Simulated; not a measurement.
# KScS2: a trial structure relaxed, part 4 of 4

Aim: relax KScS2 from this start, ScGa2Ni type (Cmcm, No. 63), and see where it ends.

DFT PBE, scalar-relativistic, plane waves, PAW. Earlier steps stand in the parts before.

### Step 5. The relaxation

The input, input.yaml:

```yaml
crystal:
  lattice:
    - [1.8521392574, -7.29508964, 0.0]
    - [1.8521392574, 7.29508964, 0.0]
    - [0.0, 0.0, 6.7977189013]
  atoms:
    - { symbol: K, position: [0.0266116201, 0.9733883799, 0.75] }
    - { symbol: K, position: [0.9733883799, 0.0266116201, 0.25] }
    - { symbol: Sc, position: [0.7781143483, 0.2218856517, 0.75] }
    - { symbol: Sc, position: [0.2218856517, 0.7781143483, 0.25] }
    - { symbol: S, position: [0.6508131917, 0.3491868083, 0.4826813057] }
    - { symbol: S, position: [0.3491868083, 0.6508131917, 0.9826813057] }
    - { symbol: S, position: [0.3491868083, 0.6508131917, 0.5173186943] }
    - { symbol: S, position: [0.6508131917, 0.3491868083, 0.0173186943] }
basis:
  ecutwfc: 420
kpoints:
  mp_grid: { grid: [8, 8, 4] }
hamiltonian:
  xc: pbe
scf:
  occupations: { method: gaussian, width: 0.02 }
output:
  forces: true
  stress: true
  eigenvalues: true
relax:
  adjacent_minimum: "off"
  f_tol: 0.01
  max_steps: 80
  cell: { stress_tol: 0.05 }
```

Command:

```bash
$ dft run input.yaml --threads 1 --pin off --max-ram 2560MiB --backend cpu --events-out ev --progress --plain --runs-dir out
```

The program printed:

```text
Warning: RAYON_NUM_THREADS=1 ignored (pool sized by the plan → 1); use --threads N
basis.fft_grid_basis auto: the FFT boxes are laid along the combinations [[1, 1, 0], [0, 1, 0], [0, 0, 1]] of the cell's own vectors, 3.704, 7.527 and 6.798 Å long. The dense box has 25×54×48 points. Along the cell's own vectors, as sized, it would have 54×54×48, 2.16 times as many. Of the 8 symmetry operations that the crystal satisfies within crystal.symmetry.tolerance (time reversal apart; of a slab, those that keep its plane) the dense box along the cell's own vectors carries 8, and the one as laid loses 4 of those. basis.fft_grid_basis: typed keeps the cell's own vectors: state it where this run's energies or levels are differenced outside the engine with another run's, or held beside a run that keeps those vectors.
Engine: dft, aarch64-unknown-linux-gnu
Pseudopotentials: kind: paw
Pseudopotential: K, paw, valence charge 9, recommended cutoff 420 eV (normal), K.paw
Pseudopotential: Sc, paw, valence charge 11, recommended cutoff 420 eV (normal), Sc.paw
Pseudopotential: S, paw, valence charge 6, recommended cutoff 420 eV (normal), S.paw
Functional definition: PBE
  parameter kappa = 0.804
  parameter beta = 0.06672455060314922
  exchange = pbe_x(kappa = kappa, mu = beta*pi^2/3)
  correlation = pbe_c(beta = beta)
Crystal: 8 atoms, lattice volume = 183.695 Å³
Basis set: ecut = 420 eV, 3577 PW (Γ), FFT grids on a1+a2, a2, a3, exchange–correlation on 50×108×96 points (8 copies of the dense FFT grid, shifted against one another)
Bands: 40, of which v1, the nominal top of the filled ones, is band 32 counted from 1 (31 counted from 0)
Symmetry: 8 space group operations
Space group: Cmcm (ITA 63), of the structure as read, at distance tolerance 5.7e-5 Å
k-points: 63 of 256
Non-local potential: K, projectors of the file, l = 0: 3, l = 1: 2, l = 2: 2
Non-local potential: Sc, projectors of the file, l = 0: 3, l = 1: 2, l = 2: 3, l = 3: 1
Non-local potential: S, projectors of the file, l = 0: 2, l = 1: 2, l = 2: 2
PAW form: soft (Blöchl's): semilocal exchange-correlation on the pseudo side does not see the compensation charge
PAW one-centre angular grid: K, 110 points (default); XC on 64 Gauss nodes
PAW one-centre angular grid: Sc, 590 points (default); XC on 64 Gauss nodes
PAW one-centre angular grid: S, 110 points (default); XC on 64 Gauss nodes
Initial density: superposition of atomic densities (neutral atoms: chi_scale 0, normalization atom), corrected by the library's trained network
Initial wavefunctions: pseudopotential atomic-orbital guess
Functional: x = pbe(κ = 0.804, μ = 0.2195149727645171), c = pbe(β = 0.06672455060314922)
SCF iter   1: F=—  HF=-10968.619750 eV  |F-HF|=—  |Δ(HF+E_count)|=         —  Δρ=1.87e-3  dr2=9.33e-3  ethr=1.77e-3  ⟨swp⟩=7.6  Hψ=11201  notcnv=0  defer=3
preconditioner: auto → Resta (q_TF=auto, 2.289 Å⁻¹)  ε∞=4.4  [insulator: Δε(μ)=1.581 eV  Ē_g=9.796 eV  σ=0.020 eV  W_gap=1.00  n_scr=36 (ndim 8)  ℏωp=18.2 eV  f_vac=0.003  D(μ)=0.00/eV (n_scr^D=0)  ε∞_Penn≈4.4]
SCF iter   2: F=—  HF=-10968.618668 eV  |F-HF|=—  |Δ(HF+E_count)|=   1.08e-3  Δρ=9.63e-4  dr2=2.15e-3  ethr=1.46e-5  ⟨swp⟩=2.3  Hψ=4177  notcnv=0  defer=250
SCF iter   3: F=—  HF=-10968.619445 eV  |F-HF|=—  |Δ(HF+E_count)|=   7.77e-4  Δρ=1.99e-4  dr2=1.04e-4  ethr=3.36e-6  ⟨swp⟩=2.7  Hψ=4003  notcnv=0  defer=250
SCF iter   4: F=—  HF=-10968.619519 eV  |F-HF|=—  |Δ(HF+E_count)|=   7.38e-5  Δρ=4.74e-5  dr2=5.55e-6  ethr=1.63e-7  ⟨swp⟩=2.2  Hψ=3637  notcnv=0  defer=250
SCF iter   5: F=—  HF=-10968.619568 eV  |F-HF|=—  |Δ(HF+E_count)|=   4.95e-5  Δρ=1.42e-5  dr2=4.28e-7  ethr=8.67e-9  ⟨swp⟩=2.0  Hψ=3711  notcnv=0  defer=250
SCF iter   6: F=-10968.619569 eV  HF=-10968.619569 eV  |F-HF|=1.88e-8  |Δ(HF+E_count)|=   5.68e-7  Δρ=2.91e-6  dr2=2.18e-8  ethr=1.56e-10  ⟨swp⟩=9.0  Hψ=10719  notcnv=0
SCF 1 converged in 6 iterations: F = -10968.619569 eV  dr2 = 2.18e-8
relax step   1: F+E_penalty+E_count = -10968.61956858 eV  Δ(F+E_penalty+E_count) = +0.000e0 eV  max|allowed force component| = 1.877e-2 eV/Å  Δτ_max = 0.0000 Å  P = +0.030 GPa  Ω = 183.695 Å³  (6 SCF iters, dr2 threshold 1.00e-7 eV, accepted)
Crystal: 8 atoms, lattice volume = 183.653 Å³
Basis set: ecut = 420 eV, 3581 PW (Γ), FFT grids on a1+a2, a2, a3, exchange–correlation on 50×108×96 points (8 copies of the dense FFT grid, shifted against one another)
Initial density: handed on by an earlier stage of this run
Initial wavefunctions: those handed on with the density
iter 1 solved again at ethr=1.96e-7 eV; its pass at ethr=3.10e-3 eV (dr2=1.25e-4 eV) is discarded
SCF iter   1: F=—  HF=-10968.619650 eV  |F-HF|=—  |Δ(HF+E_count)|=         —  Δρ=2.18e-4  dr2=1.19e-4  ethr=1.96e-7  ⟨swp⟩=2.5  Hψ=12193  notcnv=0
preconditioner: auto → Resta (q_TF=auto, 2.289 Å⁻¹)  ε∞=4.4  [insulator: Δε(μ)=1.617 eV  Ē_g=9.809 eV  σ=0.020 eV  W_gap=1.00  n_scr=36 (ndim 8)  ℏωp=18.2 eV  f_vac=0.003  D(μ)=0.00/eV (n_scr^D=0)  ε∞_Penn≈4.4]
SCF iter   2: F=—  HF=-10968.619635 eV  |F-HF|=—  |Δ(HF+E_count)|=   1.43e-5  Δρ=1.12e-4  dr2=2.85e-5  ethr=1.86e-7  ⟨swp⟩=2.3  Hψ=3691  notcnv=0
SCF iter   3: F=—  HF=-10968.619701 eV  |F-HF|=—  |Δ(HF+E_count)|=   6.57e-5  Δρ=1.80e-5  dr2=7.81e-7  ethr=4.45e-8  ⟨swp⟩=2.0  Hψ=3256  notcnv=0
SCF iter   4: F=—  HF=-10968.619702 eV  |F-HF|=—  |Δ(HF+E_count)|=   3.25e-7  Δρ=4.27e-6  dr2=4.02e-8  ethr=1.22e-9  ⟨swp⟩=2.0  Hψ=3762  notcnv=0
iter 5 did not close the SCF: its close was put off for the readings that it lacked (scf_convergence_deferred on its scf_iter line)
SCF iter   5: F=-10968.619702 eV  HF=-10968.619702 eV  |F-HF|=1.33e-9  |Δ(HF+E_count)|=   3.65e-8  Δρ=9.95e-7  dr2=2.28e-9  ethr=6.28e-11  ⟨swp⟩=2.0  Hψ=3869  notcnv=0
SCF iter   6: F=-10968.619702 eV  HF=-10968.619702 eV  |F-HF|=1.22e-10  |Δ(HF+E_count)|=   1.91e-9  Δρ=2.52e-7  dr2=1.60e-10  ethr=3.56e-12  ⟨swp⟩=2.3  Hψ=7581  notcnv=0
SCF 2 converged in 6 iterations: F = -10968.619702 eV  dr2 = 1.60e-10
relax step   2: F+E_penalty+E_count = -10968.61970159 eV  Δ(F+E_penalty+E_count) = -1.330e-4 eV  max|allowed force component| = 1.904e-2 eV/Å  Δτ_max = 0.0036 Å  P = -0.036 GPa  Ω = 183.653 Å³  energy of the carried Pulay correction = +2.349e-6 eV  (6 SCF iters, dr2 threshold 3.54e-8 eV, accepted)
Crystal: 8 atoms, lattice volume = 183.638 Å³
iter 1 solved again at ethr=4.07e-8 eV; its pass at ethr=3.10e-3 eV (dr2=2.60e-5 eV) is discarded
SCF iter   1: F=—  HF=-10968.619763 eV  |F-HF|=—  |Δ(HF+E_count)|=         —  Δρ=9.94e-5  dr2=2.24e-5  ethr=4.07e-8  ⟨swp⟩=2.0  Hψ=11928  notcnv=0
preconditioner: auto → Resta (q_TF=auto, 2.289 Å⁻¹)  ε∞=4.4  [insulator: Δε(μ)=1.611 eV  Ē_g=9.808 eV  σ=0.020 eV  W_gap=1.00  n_scr=36 (ndim 8)  ℏωp=18.2 eV  f_vac=0.003  D(μ)=0.00/eV (n_scr^D=0)  ε∞_Penn≈4.4]
SCF iter   2: F=—  HF=-10968.619822 eV  |F-HF|=—  |Δ(HF+E_count)|=   5.86e-5  Δρ=4.72e-5  dr2=3.93e-6  ethr=3.50e-8  ⟨swp⟩=2.1  Hψ=3307  notcnv=0
SCF iter   3: F=—  HF=-10968.619822 eV  |F-HF|=—  |Δ(HF+E_count)|=   5.41e-8  Δρ=1.07e-5  dr2=1.84e-7  ethr=6.14e-9  ⟨swp⟩=2.0  Hψ=3213  notcnv=0
iter 4 did not close the SCF: its close was put off for the readings that it lacked (scf_convergence_deferred on its scf_iter line)
SCF iter   4: F=-10968.619822 eV  HF=-10968.619822 eV  |F-HF|=7.03e-9  |Δ(HF+E_count)|=   8.19e-8  Δρ=2.35e-6  dr2=1.14e-8  ethr=2.88e-10  ⟨swp⟩=2.0  Hψ=3868  notcnv=0
iter 5 did not close the SCF: its close was put off for the readings that it lacked (scf_convergence_deferred on its scf_iter line)
SCF iter   5: F=-10968.619822 eV  HF=-10968.619822 eV  |F-HF|=5.75e-10  |Δ(HF+E_count)|=   9.39e-9  Δρ=6.28e-7  dr2=9.87e-10  ethr=1.79e-11  ⟨swp⟩=2.7  Hψ=4121  notcnv=0
SCF iter   6: F=-10968.619822 eV  HF=-10968.619822 eV  |F-HF|=3.64e-12  |Δ(HF+E_count)|=  8.22e-10  Δρ=1.56e-7  dr2=3.83e-11  ethr=1.54e-12  ⟨swp⟩=1.3  Hψ=6942  notcnv=0
SCF 3 converged in 6 iterations: F = -10968.619822 eV  dr2 = 3.83e-11
relax step   3: F+E_penalty+E_count = -10968.61982200 eV  Δ(F+E_penalty+E_count) = -1.204e-4 eV  max|allowed force component| = 6.447e-3 eV/Å  Δτ_max = 0.0016 Å  P = -0.010 GPa  Ω = 183.638 Å³  energy of the carried Pulay correction = +3.232e-6 eV  (6 SCF iters, dr2 threshold 2.27e-8 eV, accepted)
Initial wavefunctions: pseudopotential atomic-orbital guess (no wavefunctions were taken with the density)
iter 1 solved again at ethr=1.79e-8 eV; its pass at ethr=3.10e-3 eV (dr2=1.15e-5 eV) is discarded
SCF iter   1: F=—  HF=-10968.619755 eV  |F-HF|=—  |Δ(HF+E_count)|=         —  Δρ=2.04e-6  dr2=1.21e-9  ethr=1.79e-8  ⟨swp⟩=3.6  Hψ=18602  notcnv=0
preconditioner: auto → Resta (q_TF=auto, 2.289 Å⁻¹)  ε∞=4.4  [insulator: Δε(μ)=1.612 eV  Ē_g=9.810 eV  σ=0.020 eV  W_gap=1.00  n_scr=36 (ndim 8)  ℏωp=18.2 eV  f_vac=0.003  D(μ)=0.00/eV (n_scr^D=0)  ε∞_Penn≈4.4]
SCF iter   2: F=—  HF=-10968.619818 eV  |F-HF|=—  |Δ(HF+E_count)|=   6.31e-5  Δρ=9.40e-7  dr2=3.24e-10  ethr=1.89e-12  ⟨swp⟩=3.0  Hψ=5755  notcnv=0
SCF iter   3: F=—  HF=-10968.619818 eV  |F-HF|=—  |Δ(HF+E_count)|=   1.13e-8  Δρ=5.81e-7  dr2=9.83e-11  ethr=1.00e-12  ⟨swp⟩=1.0  Hψ=2520  notcnv=0
iter 4 did not close the SCF: its close was put off for the readings that it lacked (scf_convergence_deferred on its scf_iter line)
SCF iter   4: F=-10968.619818 eV  HF=-10968.619818 eV  |F-HF|=9.09e-12  |Δ(HF+E_count)|=   7.06e-9  Δρ=3.17e-8  dr2=1.30e-12  ethr=1.00e-12  ⟨swp⟩=1.5  Hψ=2552  notcnv=0
iter 5 did not close the SCF: its close was put off for the readings that it lacked (scf_convergence_deferred on its scf_iter line)
SCF iter   5: F=-10968.619818 eV  HF=-10968.619818 eV  |F-HF|=1.82e-12  |Δ(HF+E_count)|=  1.09e-11  Δρ=1.01e-8  dr2=2.02e-13  ethr=1.00e-12  ⟨swp⟩=1.0  Hψ=2520  notcnv=0
iter 6 did not close the SCF: its close was put off for the readings that it lacked (scf_convergence_deferred on its scf_iter line)
SCF iter   6: F=-10968.619818 eV  HF=-10968.619818 eV  |F-HF|=1.82e-12  |Δ(HF+E_count)|=  3.64e-12  Δρ=3.49e-9  dr2=2.60e-14  ethr=1.00e-12  ⟨swp⟩=1.0  Hψ=2520  notcnv=0
iter 7 did not close the SCF: its close was put off for the readings that it lacked (scf_convergence_deferred on its scf_iter line)
SCF iter   7: F=-10968.619818 eV  HF=-10968.619818 eV  |F-HF|=3.64e-12  |Δ(HF+E_count)|=  1.82e-12  Δρ=1.09e-9  dr2=1.34e-15  ethr=1.00e-12  ⟨swp⟩=1.0  Hψ=2520  notcnv=0
SCF iter   8: F=-10968.619818 eV  HF=-10968.619818 eV  |F-HF|=0.00e0  |Δ(HF+E_count)|=    0.00e0  Δρ=4.80e-10  dr2=2.73e-16  ethr=1.00e-12  ⟨swp⟩=1.0  Hψ=5292  notcnv=0
SCF 4 converged in 8 iterations: F = -10968.619818 eV  dr2 = 2.73e-16
relax step   4: F+E_penalty+E_count = -10968.61981837 eV  Δ(F+E_penalty+E_count) = +3.622e-6 eV  max|allowed force component| = 6.448e-3 eV/Å  Δτ_max = 0.0000 Å  P = -0.010 GPa  Ω = 183.638 Å³  stress off target by 1.45e-2 GPa  SCF on the basis re-selected at this cell (its energy is not comparable with the rows above)  (8 SCF iters)
basis re-selected at this cell: Δ(F+E_penalty+E_count) = +3.622e-6 eV, ΔP = +0.000 GPa vs the last step (what re-selecting the basis moved, of the pressure what is left beyond the Pulay correction that the steps carried, after the strain that the cell walked since its last selection, with what the two solves' SCF thresholds leave and, on support functions, any second-order correction that the steps lacked; it is no measure of the basis error at this ecutwfc). This SCF's stress stands 1.45e-2 GPa from its target on what of the cell is left free (relax.cell.stress_tol is 5.00e-2 GPa) and its largest allowed force component is 6.45e-3 eV/Å (relax.f_tol is 1.00e-2 eV/Å): within both
SCF converged after 8 iterations
Free energy (F): -10968.619818 eV
Harris-Foulkes:  -10968.619818 eV  (|F-HF|=0.00e0)
Internal energy: -10968.619818 eV  (E = F + TS)
E sigma→0 (E₀):  -10968.619818 eV
Fermi energy:    7.109670 eV
--- Per-component energies (eV) ---
  E_band       = -540.152481
  E_kinetic    = 1462.782451
  E_local      = -3496.660750  (includes V_loc(G=0)·N_el)
  E_nonlocal   = 299.253543
  E_hartree    = 1223.438480
  E_xc         = -873.337281
  E_vxc        = -945.587687  (∫ρ·V_xc dr)
  E_paw        = -5874.061608  (= ΣΔE_a)
  E_vpaw       = -306.817017  (= ΣTr[D̂ρ^β])
  E_aug_tail   = 0.000019  (compensation charges beyond the density's cutoff)
  E_ewald      = -3710.034672
  E_smearing   = -0.000000  (= −TS)
  E_closure    = 0.000000  (closes the sum)
  Σ components = -10968.619818   (vs F -10968.619818, Δ=0.00e0)
--- Forces (eV/Å), atoms counted from 1 ---
  atom   1  K      0.00000000     0.00329592     0.00000000
  atom   2  K      0.00000000    -0.00329592     0.00000000
  atom   3  Sc     0.00000000    -0.00644758     0.00000000
  atom   4  Sc     0.00000000     0.00644758     0.00000000
  atom   5  S      0.00000000    -0.00063439    -0.00210102
  atom   6  S      0.00000000     0.00063439    -0.00210102
  atom   7  S      0.00000000     0.00063439     0.00210102
  atom   8  S      0.00000000    -0.00063439     0.00210102
  max |Σ_I F_I| component: 8.67e-19 eV/Å
--- Stress (GPa, compression-positive) ---
       -0.014468       0.000000       0.000000
        0.000000      -0.014024       0.000000
        0.000000       0.000000      -0.002733
  P = ⅓ Tr σ = -0.0104 GPa (-0.104 kbar)
--- Band table (eV; the first three rows and the last of 63) ---
  k-point 0: bands = ["-42.7947", "-42.7911", "-23.4723", "-23.4186", "-21.4468", "-21.4373", "-21.4046", "-21.3939", "-21.3735", "-21.3121", "-7.3515", "-7.1122", "-6.9540", "-6.8252", "-6.7914", "-6.7669", "-5.8480", "-4.8958", "-4.7822", "-4.5102", "2.2430", "2.7279", "3.1770", "3.8618", "4.7610", "4.9016", "5.2401", "5.3293", "5.7161", "5.8105", "5.9249", "6.2795", "8.3241", "8.6748", "8.7280", "8.9292", "9.5843", "9.8686", "9.8878", "9.9990"]
  k-point 1: bands = ["-42.7942", "-42.7916", "-23.4645", "-23.4265", "-21.4458", "-21.4389", "-21.4030", "-21.3955", "-21.3642", "-21.3209", "-7.2932", "-7.0725", "-6.9958", "-6.8699", "-6.8167", "-6.7755", "-5.7126", "-5.0611", "-4.7391", "-4.5574", "2.6291", "2.8737", "3.3945", "3.6554", "4.8222", "5.0122", "5.1622", "5.3926", "5.4034", "5.4251", "5.6129", "5.8140", "8.6233", "8.7584", "8.9342", "9.1755", "9.5985", "9.8355", "9.9319", "10.0182"]
  k-point 2: bands = ["-42.7929", "-42.7929", "-23.4456", "-23.4456", "-21.4426", "-21.4426", "-21.3993", "-21.3993", "-21.3423", "-21.3423", "-7.1432", "-7.1432", "-6.9809", "-6.9809", "-6.7962", "-6.7962", "-5.3987", "-5.3987", "-4.6554", "-4.6554", "3.2169", "3.2169", "3.5022", "3.5022", "4.6573", "4.6573", "4.9834", "4.9834", "5.3567", "5.3567", "5.5927", "5.5927", "8.7568", "8.7568", "9.3444", "9.3444", "9.7220", "9.7220", "9.8901", "9.8901"]
  k-point 62: bands = ["-42.7929", "-42.7929", "-23.4457", "-23.4457", "-21.4424", "-21.4424", "-21.3993", "-21.3993", "-21.3423", "-21.3423", "-7.1559", "-7.1559", "-6.9821", "-6.9821", "-6.7962", "-6.7962", "-5.3314", "-5.3314", "-4.7178", "-4.7178", "3.4933", "3.4933", "3.5429", "3.5429", "4.6334", "4.6334", "4.9106", "4.9106", "4.9856", "4.9856", "5.5838", "5.5838", "8.5841", "8.5841", "9.3198", "9.3198", "9.7382", "9.7382", "9.9953", "9.9953"]
--- Relaxed structure (3 steps of the walk, 3 accepted, 1 SCFs on fresh bases) ---
  F+E_penalty+E_count = -10968.61981837 eV   max|allowed force component| = 6.448e-3 eV/Å   (the final SCF, on the basis selected at the relaxed cell)
  cell:  # Å, volume = 183.6375 Å³
    - [1.8497761887904927, -7.295879561283051, 0.0]
    - [1.8497761887904927, 7.295879561283051, 0.0]
    - [0.0, 0.0, 6.803535077251583]
  atoms:
    - { symbol: K, position: [0.026414571789411645, 0.9735854282105884, 0.7499999999999999] }
    - { symbol: K, position: [0.9735854282105884, 0.026414571789411645, 0.25] }
    - { symbol: Sc, position: [0.7780614109472335, 0.22193858905276653, 0.7499999999999999] }
    - { symbol: Sc, position: [0.22193858905276653, 0.7780614109472335, 0.25] }
    - { symbol: S, position: [0.6506369047567082, 0.3493630952432918, 0.4825750826714411] }
    - { symbol: S, position: [0.3493630952432918, 0.6506369047567082, 0.9825750826714411] }
    - { symbol: S, position: [0.3493630952432918, 0.6506369047567082, 0.5174249173285589] }
    - { symbol: S, position: [0.6506369047567082, 0.3493630952432918, 0.017424917328558928] }
```

Run time: 1.9 min. Hardware: 1 thread of Arm Neoverse V1, shared host; peak memory 0.64 GiB.

The steps of the relaxation:

```csv
step,energy from step 1 (eV/cell),largest force component (eV/Å),pressure (GPa),volume (Å³)
1,0.0000,0.0188,0.03,183.70
2,-0.0001,0.0190,-0.04,183.65
3,-0.0003,0.0064,-0.01,183.64
4,-0.0002,0.0064,-0.01,183.64
```

Step 1 is the start. Step 4 repeats the geometry before it on a plane-wave basis chosen anew for that cell, so its energy need not be comparable with the rows above.

Lengths and angles in the start's conventional setting:

|  | before | after | change |
| --- | --- | --- | --- |
| a (Å) | 3.704 | 3.700 | -0.1 % |
| b (Å) | 14.590 | 14.592 | 0.0 % |
| c (Å) | 6.798 | 6.804 | +0.1 % |
| volume (Å³/atom) | 22.96 | 22.95 | 0.0 % |
| shortest distance (Å) | 2.598 | 2.601 | +0.1 % |
| space group (0.01 Å) | Cmcm | Cmcm | same |

The run keeps the 8 symmetry operations of the start, so it could not have lowered the symmetry.

### Step 6. Results

What follows sums up all 4 parts. Changes of volume or cell count from the first structure of part 1.

Formation energies count from the elements, computed with the same settings in runs not shown here.

```
                          quantity                                                                       value
               cell (conventional)  a = 3.700 Å, b = 14.592 Å, c = 6.804 Å, α = 90.00°, β = 90.00°, γ = 90.00°
                       space group                                                               Cmcm (No. 63)
                            volume                                                               22.95 Å³/atom
                   gap on the mesh                                                                     1.61 eV
formation energy from the elements                                                              -1.649 eV/atom
```

What this shows: The space group stayed Cmcm, and from the first guess the volume went from 22.55 to 22.95 Å³/atom. With -1.65 eV/atom it lies under the elements, which doesn't yet make it stable against other compounds of them.

The gaps are Kohn-Sham values of a semilocal functional, not quasiparticle or optical gaps. Such gaps usually fall short of the measured ones.
